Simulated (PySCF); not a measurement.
# methyldichloroborane (CH₃BCl₂): core binding energies at several levels of theory, part 2 of 3

PySCF 2.14.0. Atoms count from 0. The steps go on from the part before.

## (5) Core-electron binding energies: PBE0, X2C

The job: settings as JSON, then the geometry in Å.

```
{"job": {"kind": "xps", "xc": "PBE0"}, "charge": 0, "multiplicity": 1}
C     -0.505217    -0.170785     0.123826
B      1.047260    -0.141683     0.004131
Cl     1.946141     1.359574    -0.105797
Cl     1.964726    -1.639602    -0.033728
H     -0.959194     0.827726     0.157184
H     -0.799266    -0.734375     1.024780
H     -0.926612    -0.729076    -0.729316
```

Method: delta-SCF UKS PBE0, pcX-2 on the ionised atom, pcseg-1 elsewhere, spin-free X2C.

The program printed:

```text
ground state, core basis on atom 0 (C), 110 functions
  cycle   1  E = -987.33809859  |g| = 3.53e-01
  cycle   2  E = -987.33425916  |g| = 3.83e-01
  cycle   3  E = -987.37219432  |g| = 3.82e-02
  cycle   4  E = -987.37255261  |g| = 1.57e-02
  cycle   5  E = -987.37261830  |g| = 3.67e-03
  cycle   6  E = -987.37262393  |g| = 3.21e-04
  E(ground) = -987.37314665 Eh
hole in C 1s of atom 0
  cycle   1  E = -976.15065042  |g| = 1.51e+00
  cycle   2  E = -975.86136096  |g| = 1.52e+00
  cycle   3  E = -976.66556998  |g| = 2.65e-01
  cycle   4  E = -976.68844492  |g| = 1.33e-01
  cycle   5  E = -976.69850841  |g| = 1.83e-02
  cycle   6  E = -976.69868940  |g| = 3.49e-03
  cycle   7  E = -976.69869882  |g| = 1.36e-03
  cycle   8  E = -976.69869992  |g| = 4.25e-04
  E(ion) = -976.69922676 Eh   <S^2> = 0.7617   hole on atom = 1.000   binding energy = 290.452 eV
ground state, core basis on atom 1 (B), 110 functions
  cycle   1  E = -987.37265771  |g| = 5.13e-02
  cycle   2  E = -987.37254168  |g| = 3.38e-02
  cycle   3  E = -987.37278601  |g| = 1.69e-02
  cycle   4  E = -987.37286263  |g| = 2.18e-03
  cycle   5  E = -987.37286457  |g| = 1.59e-04
  E(ground) = -987.37284652 Eh
hole in B 1s of atom 1
  cycle   1  E = -979.67290544  |g| = 1.18e+00
  cycle   2  E = -978.56607329  |g| = 1.84e+00
  cycle   3  E = -980.01386819  |g| = 3.72e-01
  cycle   4  E = -980.08376869  |g| = 1.23e-01
  cycle   5  E = -980.09193607  |g| = 3.10e-02
  cycle   6  E = -980.09246857  |g| = 7.03e-03
  cycle   7  E = -980.09251112  |g| = 2.45e-03
  cycle   8  E = -980.09252504  |g| = 1.84e-03
  cycle   9  E = -980.09253078  |g| = 8.74e-04
  cycle  10  E = -980.09253221  |g| = 1.70e-04
  E(ion) = -980.09247742 Eh   <S^2> = 0.7791   hole on atom = 1.000   binding energy = 198.109 eV
ground state, core basis on atom 2 (Cl), 121 functions
  cycle   1  E = -987.55984635  |g| = 3.24e-01
  cycle   2  E = -987.55997979  |g| = 3.05e-02
  cycle   3  E = -987.55999358  |g| = 1.74e-02
  cycle   4  E = -987.56003388  |g| = 4.21e-03
  cycle   5  E = -987.56003825  |g| = 7.24e-04
  cycle   6  E = -987.56003949  |g| = 1.23e-04
  E(ground) = -987.56031921 Eh
hole in Cl 1s of atom 2
  cycle   1  E = -882.45978923  |g| = 5.51e+00
  cycle   2  E = -883.13518890  |g| = 1.98e+00
  cycle   3  E = -883.57986065  |g| = 5.35e-01
  cycle   4  E = -883.67891834  |g| = 1.96e-01
  cycle   5  E = -883.69978649  |g| = 6.89e-02
  cycle   6  E = -883.70228918  |g| = 1.19e-02
  cycle   7  E = -883.70235865  |g| = 3.22e-03
  cycle   8  E = -883.70236353  |g| = 5.50e-04
  cycle   9  E = -883.70236385  |g| = 1.42e-04
  E(ion) = -883.70272089 Eh   <S^2> = 0.7512   hole on atom = 1.000   binding energy = 2826.109 eV
hole in Cl 2p of atom 2
  cycle   1  E = -979.51062857  |g| = 1.65e+00
  cycle   2  E = -979.65893284  |g| = 1.09e+00
  cycle   3  E = -979.94552829  |g| = 1.83e-01
  cycle   4  E = -979.96010419  |g| = 1.04e-01
  cycle   5  E = -979.96645381  |g| = 2.50e-02
  cycle   6  E = -979.96675823  |g| = 4.10e-03
  cycle   7  E = -979.96676431  |g| = 7.84e-04
  cycle   8  E = -979.96676581  |g| = 3.99e-04
  E(ion) = -979.96708861 Eh   <S^2> = 0.7522   hole on atom = 1.001   binding energy = 206.622 eV
  2p3/2 = 205.988 eV   2p1/2 = 207.634 eV
```

Run time: 23 s. Hardware: 1 thread of Arm Neoverse N1, shared host; peak memory 0.44 GiB.

Binding energies by hole, beside the orbital energy of the ground state; the difference holds orbital relaxation and, for a density functional, its self-interaction error:

```tsv
hole	stands for	environment	ΔSCF (eV; 2p as the shell's mean)	−ε (eV)	⟨S²⟩
C1s on C0	C0	methyl carbon bonded to B	290.45	278.4	0.762
B1s on B1	B1	boron bonded to C, 2 Cl	198.11	187.4	0.779
Cl1s on Cl2	Cl2, Cl3	chlorine bonded to B	2826.11	2777.4	0.751
Cl2p on Cl2	Cl2, Cl3	chlorine bonded to B	206.54	197.9	0.752
```

Each hole run stands for the others of its class of like atoms.

With the spin-orbit splitting: Cl2 2p3/2 205.99, 2p1/2 207.63 eV. The table gives each 2p level as the mean over the whole 2p shell (two parts 2p3/2, one part 2p1/2), which differs a little from the single hole in the log.

## (6) Core-electron binding energies: PBE, X2C

Settings changed since step 5:

```diff
@@ -1,2 +1,2 @@
-{"job": {"kind": "xps", "xc": "PBE0"}, "charge": 0, "multiplicity": 1}
+{"job": {"kind": "xps", "xc": "PBE"}, "charge": 0, "multiplicity": 1}
 C     -0.505217    -0.170785     0.123826
```

With the program's defaults for keys left out, this is: delta-SCF UKS PBE, pcX-2 on the ionised atom, pcseg-1 elsewhere, spin-free X2C.

The program printed:

```text
ground state, core basis on atom 0 (C), 110 functions
  cycle   1  E = -987.24065899  |g| = 4.41e-01
  cycle   2  E = -987.19367036  |g| = 6.07e-01
  cycle   3  E = -987.29130708  |g| = 4.22e-02
  cycle   4  E = -987.29176375  |g| = 1.60e-02
  cycle   5  E = -987.29183002  |g| = 5.50e-03
  cycle   6  E = -987.29183998  |g| = 5.19e-04
  cycle   7  E = -987.29183929  |g| = 7.85e-05
  E(ground) = -987.29250721 Eh
hole in C 1s of atom 0
  cycle   1  E = -976.08290568  |g| = 1.52e+00
  cycle   2  E = -975.20188115  |g| = 1.96e+00
  cycle   3  E = -976.54282346  |g| = 4.10e-01
  cycle   4  E = -976.56146111  |g| = 3.52e-01
  cycle   5  E = -976.63261443  |g| = 3.92e-02
  cycle   6  E = -976.63336112  |g| = 8.98e-03
  cycle   7  E = -976.63340383  |g| = 3.38e-03
  cycle   8  E = -976.63340901  |g| = 1.57e-03
  cycle   9  E = -976.63341080  |g| = 2.26e-04
  E(ion) = -976.63406607 Eh   <S^2> = 0.7598   hole on atom = 1.000   binding energy = 290.031 eV
ground state, core basis on atom 1 (B), 110 functions
  cycle   1  E = -987.29080394  |g| = 6.23e-02
  cycle   2  E = -987.29019102  |g| = 5.47e-02
  cycle   3  E = -987.29076156  |g| = 3.26e-02
  cycle   4  E = -987.29106500  |g| = 4.90e-03
  cycle   5  E = -987.29107276  |g| = 5.95e-04
  cycle   6  E = -987.29107431  |g| = 9.65e-05
  E(ground) = -987.29099723 Eh
hole in B 1s of atom 1
  cycle   1  E = -979.60992583  |g| = 1.19e+00
  cycle   2  E = -977.56599330  |g| = 2.32e+00
  cycle   3  E = -979.90706270  |g| = 4.61e-01
  cycle   4  E = -979.98547195  |g| = 2.88e-01
  cycle   5  E = -980.03234236  |g| = 7.68e-02
  cycle   6  E = -980.03556449  |g| = 1.63e-02
  cycle   7  E = -980.03566379  |g| = 8.23e-03
  cycle   8  E = -980.03570222  |g| = 4.52e-03
  cycle   9  E = -980.03571849  |g| = 7.54e-04
  cycle  10  E = -980.03571823  |g| = 2.33e-04
  E(ion) = -980.03559510 Eh   <S^2> = 0.7765   hole on atom = 1.000   binding energy = 197.430 eV
ground state, core basis on atom 2 (Cl), 121 functions
  cycle   1  E = -987.48022339  |g| = 4.13e-01
  cycle   2  E = -987.48035964  |g| = 4.72e-02
  cycle   3  E = -987.48029028  |g| = 3.63e-02
  cycle   4  E = -987.48049161  |g| = 1.11e-02
  cycle   5  E = -987.48053053  |g| = 1.93e-03
  cycle   6  E = -987.48053161  |g| = 3.54e-04
  E(ground) = -987.48088569 Eh
hole in Cl 1s of atom 2
  cycle   1  E = -882.42572398  |g| = 5.56e+00
  cycle   2  E = -882.34051679  |g| = 2.53e+00
  cycle   3  E = -882.93063096  |g| = 1.17e+00
  cycle   4  E = -883.58244623  |g| = 3.96e-01
  cycle   5  E = -883.65105496  |g| = 2.13e-01
  cycle   6  E = -883.67671378  |g| = 5.78e-02
  cycle   7  E = -883.67836507  |g| = 1.86e-02
  cycle   8  E = -883.67853858  |g| = 1.95e-03
  cycle   9  E = -883.67854204  |g| = 1.06e-03
  cycle  10  E = -883.67854148  |g| = 1.40e-04
  E(ion) = -883.67899652 Eh   <S^2> = 0.7509   hole on atom = 1.000   binding energy = 2824.593 eV
hole in Cl 2p of atom 2
  cycle   1  E = -979.44430234  |g| = 1.67e+00
  cycle   2  E = -979.05053524  |g| = 1.57e+00
  cycle   3  E = -979.74434578  |g| = 4.77e-01
  cycle   4  E = -979.86910366  |g| = 2.43e-01
  cycle   5  E = -979.90034432  |g| = 8.90e-02
  cycle   6  E = -979.90422522  |g| = 2.13e-02
  cycle   7  E = -979.90443411  |g| = 4.99e-03
  cycle   8  E = -979.90444564  |g| = 2.18e-03
  cycle   9  E = -979.90444667  |g| = 2.94e-04
  E(ion) = -979.90485915 Eh   <S^2> = 0.7513   hole on atom = 1.001   binding energy = 206.154 eV
  2p3/2 = 205.497 eV   2p1/2 = 207.157 eV
```

It took 13 s on 1 thread of Arm Neoverse N1, shared host; peak memory 0.44 GiB.

Binding energies by hole, beside the orbital energy of the ground state; the difference holds orbital relaxation and, for a density functional, its self-interaction error:

```tsv
hole	stands for	environment	ΔSCF (eV; 2p as the shell's mean)	−ε (eV)	⟨S²⟩
C1s on C0	C0	methyl carbon bonded to B	290.03	269.1	0.760
B1s on B1	B1	boron bonded to C, 2 Cl	197.43	179.7	0.776
Cl1s on Cl2	Cl2, Cl3	chlorine bonded to B	2824.59	2748.8	0.751
Cl2p on Cl2	Cl2, Cl3	chlorine bonded to B	206.05	190.5	0.751
```

Each hole run stands for the others of its class of like atoms.

With the spin-orbit splitting: Cl2 2p3/2 205.50, 2p1/2 207.16 eV. The table gives each 2p level as the mean over the whole 2p shell (two parts 2p3/2, one part 2p1/2), which differs a little from the single hole in the log.

## (7) Core-electron binding energies: HF, X2C

Settings changed since step 6:

```diff
@@ -1,2 +1,2 @@
-{"job": {"kind": "xps", "xc": "PBE"}, "charge": 0, "multiplicity": 1}
+{"job": {"kind": "xps", "xc": "HF"}, "charge": 0, "multiplicity": 1}
 C     -0.505217    -0.170785     0.123826
```

Level: delta-SCF UKS HF, pcX-2 on the ionised atom, pcseg-1 elsewhere, spin-free X2C.

The program printed:

```text
ground state, core basis on atom 0 (C), 110 functions
  cycle   1  E = -985.80342777  |g| = 4.23e-01
  cycle   2  E = -985.85575151  |g| = 2.09e-01
  cycle   3  E = -985.86844246  |g| = 4.15e-02
  cycle   4  E = -985.86934932  |g| = 6.20e-03
  cycle   5  E = -985.86937565  |g| = 1.85e-03
  cycle   6  E = -985.86937789  |g| = 5.43e-04
  cycle   7  E = -985.86937811  |g| = 1.59e-04
  E(ground) = -985.86937811 Eh
hole in C 1s of atom 0
  cycle   1  E = -974.63489571  |g| = 1.49e+00
  cycle   2  E = -975.00367705  |g| = 7.23e-01
  cycle   3  E = -975.17518156  |g| = 9.67e-02
  cycle   4  E = -975.17907600  |g| = 2.07e-02
  cycle   5  E = -975.17953195  |g| = 1.37e-02
  cycle   6  E = -975.17986809  |g| = 6.62e-03
  cycle   7  E = -975.17997375  |g| = 1.58e-03
  cycle   8  E = -975.17997862  |g| = 4.63e-04
  E(ion) = -975.17997862 Eh   <S^2> = 0.7811   hole on atom = 1.000   binding energy = 290.873 eV
ground state, core basis on atom 1 (B), 110 functions
  cycle   1  E = -985.87047227  |g| = 3.20e-02
  cycle   2  E = -985.87065998  |g| = 8.27e-03
  cycle   3  E = -985.87067733  |g| = 3.28e-03
  cycle   4  E = -985.87068058  |g| = 4.40e-04
  E(ground) = -985.87068058 Eh
hole in B 1s of atom 1
  cycle   1  E = -978.15045696  |g| = 1.16e+00
  cycle   2  E = -978.30236344  |g| = 7.41e-01
  cycle   3  E = -978.53896301  |g| = 1.80e-01
  cycle   4  E = -978.55585579  |g| = 2.36e-02
  cycle   5  E = -978.55669889  |g| = 1.32e-02
  cycle   6  E = -978.55710571  |g| = 7.26e-03
  cycle   7  E = -978.55726331  |g| = 3.71e-03
  cycle   8  E = -978.55731232  |g| = 1.73e-03
  cycle   9  E = -978.55732486  |g| = 7.27e-04
  cycle  10  E = -978.55732726  |g| = 3.17e-04
  E(ion) = -978.55732726 Eh   <S^2> = 0.7936   hole on atom = 1.000   binding energy = 199.006 eV
ground state, core basis on atom 2 (Cl), 121 functions
  cycle   1  E = -986.05554014  |g| = 1.16e-01
  cycle   2  E = -986.05574352  |g| = 9.88e-03
  cycle   3  E = -986.05575336  |g| = 2.61e-03
  cycle   4  E = -986.05575476  |g| = 7.46e-04
  cycle   5  E = -986.05575506  |g| = 2.88e-04
  E(ground) = -986.05575506 Eh
hole in Cl 1s of atom 2
  cycle   1  E = -880.83581179  |g| = 5.42e+00
  cycle   2  E = -881.93416682  |g| = 1.14e+00
  cycle   3  E = -882.04536667  |g| = 1.01e-01
  cycle   4  E = -882.04728182  |g| = 1.31e-02
  cycle   5  E = -882.04735384  |g| = 3.22e-03
  cycle   6  E = -882.04736251  |g| = 1.15e-03
  cycle   7  E = -882.04736406  |g| = 4.20e-04
  E(ion) = -882.04736406 Eh   <S^2> = 0.7526   hole on atom = 1.000   binding energy = 2830.212 eV
hole in Cl 2p of atom 2
  cycle   1  E = -978.01607840  |g| = 1.63e+00
  cycle   2  E = -978.41553501  |g| = 5.48e-01
  cycle   3  E = -978.45999945  |g| = 2.86e-02
  cycle   4  E = -978.46046390  |g| = 9.62e-03
  cycle   5  E = -978.46055018  |g| = 4.54e-03
  cycle   6  E = -978.46057859  |g| = 1.79e-03
  cycle   7  E = -978.46058375  |g| = 6.53e-04
  cycle   8  E = -978.46058442  |g| = 2.49e-04
  E(ion) = -978.46058442 Eh   <S^2> = 0.7580   hole on atom = 1.001   binding energy = 206.675 eV
  2p3/2 = 206.121 eV   2p1/2 = 207.726 eV
```

It took 12 s on 1 thread of Arm Neoverse N1, shared host; peak memory 0.44 GiB.

The holes in one table. −ε is the ground-state orbital energy:

```tsv
hole	stands for	environment	ΔSCF (eV; 2p as the shell's mean)	−ε (eV)	⟨S²⟩
C1s on C0	C0	methyl carbon bonded to B	290.87	305.7	0.781
B1s on B1	B1	boron bonded to C, 2 Cl	199.01	210.1	0.794
Cl1s on Cl2	Cl2, Cl3	chlorine bonded to B	2830.21	2863.2	0.753
Cl2p on Cl2	Cl2, Cl3	chlorine bonded to B	206.66	218.8	0.758
```

Each hole run stands for the others of its class of like atoms.

With the spin-orbit splitting: Cl2 2p3/2 206.12, 2p1/2 207.73 eV. The table gives each 2p level as the mean over the whole 2p shell (two parts 2p3/2, one part 2p1/2), which differs a little from the single hole in the log.

## (8) Core-electron binding energies: SCAN, X2C

Settings changed since step 7:

```diff
@@ -1,2 +1,2 @@
-{"job": {"kind": "xps", "xc": "HF"}, "charge": 0, "multiplicity": 1}
+{"job": {"kind": "xps", "basis": "pcX-1"}, "charge": 0, "multiplicity": 1}
 C     -0.505217    -0.170785     0.123826
```

With the program's defaults for keys left out, this is: delta-SCF UKS SCAN, pcX-1 on the ionised atom, pcseg-1 elsewhere, spin-free X2C.

The program printed:

```text
ground state, core basis on atom 0 (C), 89 functions
  cycle   1  E = -987.75774376  |g| = 4.07e-01
  cycle   2  E = -987.73812103  |g| = 4.90e-01
  cycle   3  E = -987.80066176  |g| = 4.69e-02
  cycle   4  E = -987.80120369  |g| = 1.97e-02
  cycle   5  E = -987.80129650  |g| = 7.59e-03
  cycle   6  E = -987.80131397  |g| = 1.03e-03
  cycle   7  E = -987.80131379  |g| = 1.28e-04
  E(ground) = -987.81290534 Eh
hole in C 1s of atom 0
  cycle   1  E = -976.55977221  |g| = 1.50e+00
  cycle   2  E = -976.02492387  |g| = 1.69e+00
  cycle   3  E = -977.04565745  |g| = 3.65e-01
  cycle   4  E = -977.07659372  |g| = 2.44e-01
  cycle   5  E = -977.11099625  |g| = 3.48e-02
  cycle   6  E = -977.11163224  |g| = 6.73e-03
  cycle   7  E = -977.11166296  |g| = 2.60e-03
  cycle   8  E = -977.11166770  |g| = 1.25e-03
  cycle   9  E = -977.11166853  |g| = 7.67e-04
  cycle  10  E = -977.11166905  |g| = 1.65e-04
  E(ion) = -977.12125659 Eh   <S^2> = 0.7660   hole on atom = 1.000   binding energy = 290.935 eV
ground state, core basis on atom 1 (B), 89 functions
  cycle   1  E = -987.79812862  |g| = 3.65e-02
  cycle   2  E = -987.79783734  |g| = 4.41e-02
  cycle   3  E = -987.79837843  |g| = 7.11e-03
  cycle   4  E = -987.79838748  |g| = 4.07e-03
  cycle   5  E = -987.79839239  |g| = 2.39e-04
  E(ground) = -987.81114081 Eh
hole in B 1s of atom 1
  cycle   1  E = -980.09372594  |g| = 1.17e+00
  cycle   2  E = -978.54425859  |g| = 2.03e+00
  cycle   3  E = -980.38617529  |g| = 4.44e-01
  cycle   4  E = -980.48052525  |g| = 2.11e-01
  cycle   5  E = -980.50675040  |g| = 5.52e-02
  cycle   6  E = -980.50851917  |g| = 1.51e-02
  cycle   7  E = -980.50867522  |g| = 2.74e-02
  cycle   8  E = -980.50868699  |g| = 1.05e-02
  cycle   9  E = -980.50874349  |g| = 6.47e-03
  cycle  10  E = -980.50876511  |g| = 3.98e-03
  cycle  11  E = -980.50876809  |g| = 3.09e-03
  cycle  12  E = -980.50876837  |g| = 3.29e-03
  cycle  13  E = -980.50877073  |g| = 4.62e-03
  cycle  14  E = -980.50877293  |g| = 2.55e-03
  cycle  15  E = -980.50877081  |g| = 3.29e-03
  cycle  16  E = -980.50877130  |g| = 7.08e-04
  cycle  17  E = -980.50877191  |g| = 3.13e-04
  E(ion) = -980.51709046 Eh   <S^2> = 0.8028   hole on atom = 0.995   binding energy = 198.481 eV
ground state, core basis on atom 2 (Cl), 101 functions
  cycle   1  E = -987.98337262  |g| = 3.13e-01
  cycle   2  E = -987.98350175  |g| = 2.61e-02
  cycle   3  E = -987.98343654  |g| = 2.14e-02
  cycle   4  E = -987.98355162  |g| = 1.05e-02
  cycle   5  E = -987.98357082  |g| = 1.02e-03
  cycle   6  E = -987.98357409  |g| = 2.82e-04
  E(ground) = -987.97879505 Eh
hole in Cl 1s of atom 2
  cycle   1  E = -882.76673830  |g| = 5.47e+00
  cycle   2  E = -883.31452791  |g| = 2.10e+00
  cycle   3  E = -883.75354493  |g| = 7.04e-01
  cycle   4  E = -883.93908624  |g| = 3.21e-01
  cycle   5  E = -883.99548483  |g| = 1.24e-01
  cycle   6  E = -884.00404166  |g| = 3.35e-02
  cycle   7  E = -884.00456258  |g| = 1.20e-02
  cycle   8  E = -884.00463855  |g| = 2.54e-03
  cycle   9  E = -884.00463991  |g| = 1.00e-03
  cycle  10  E = -884.00464102  |g| = 1.39e-04
  E(ion) = -884.00810906 Eh   <S^2> = 0.7521   hole on atom = 1.000   binding energy = 2829.186 eV
hole in Cl 2p of atom 2
  cycle   1  E = -979.90088717  |g| = 1.69e+00
  cycle   2  E = -979.94679521  |g| = 1.20e+00
  cycle   3  E = -980.29439657  |g| = 3.01e-01
  cycle   4  E = -980.33940712  |g| = 1.62e-01
  cycle   5  E = -980.35478272  |g| = 4.18e-02
  cycle   6  E = -980.35568699  |g| = 1.03e-02
  cycle   7  E = -980.35574042  |g| = 2.76e-03
  cycle   8  E = -980.35574475  |g| = 9.99e-04
  cycle   9  E = -980.35574404  |g| = 1.87e-04
  E(ion) = -980.36075244 Eh   <S^2> = 0.7514   hole on atom = 1.001   binding energy = 207.297 eV
  2p3/2 = 206.702 eV   2p1/2 = 208.344 eV
```

Run time: 16 s. Hardware: 1 thread of Arm Neoverse N1, shared host; peak memory 0.44 GiB.

The holes in one table. −ε is the ground-state orbital energy:

```tsv
hole	stands for	environment	ΔSCF (eV; 2p as the shell's mean)	−ε (eV)	⟨S²⟩
C1s on C0	C0	methyl carbon bonded to B	290.93	273.5	0.766
B1s on B1	B1	boron bonded to C, 2 Cl	198.48	182.7	0.803
Cl1s on Cl2	Cl2, Cl3	chlorine bonded to B	2829.19	2764.1	0.752
Cl2p on Cl2	Cl2, Cl3	chlorine bonded to B	207.25	193.9	0.751
```

Each hole run stands for the others of its class of like atoms.

With the spin-orbit splitting: Cl2 2p3/2 206.70, 2p1/2 208.34 eV. The table gives each 2p level as the mean over the whole 2p shell (two parts 2p3/2, one part 2p1/2), which differs a little from the single hole in the log.

(Part 2 of 3 ends here.)
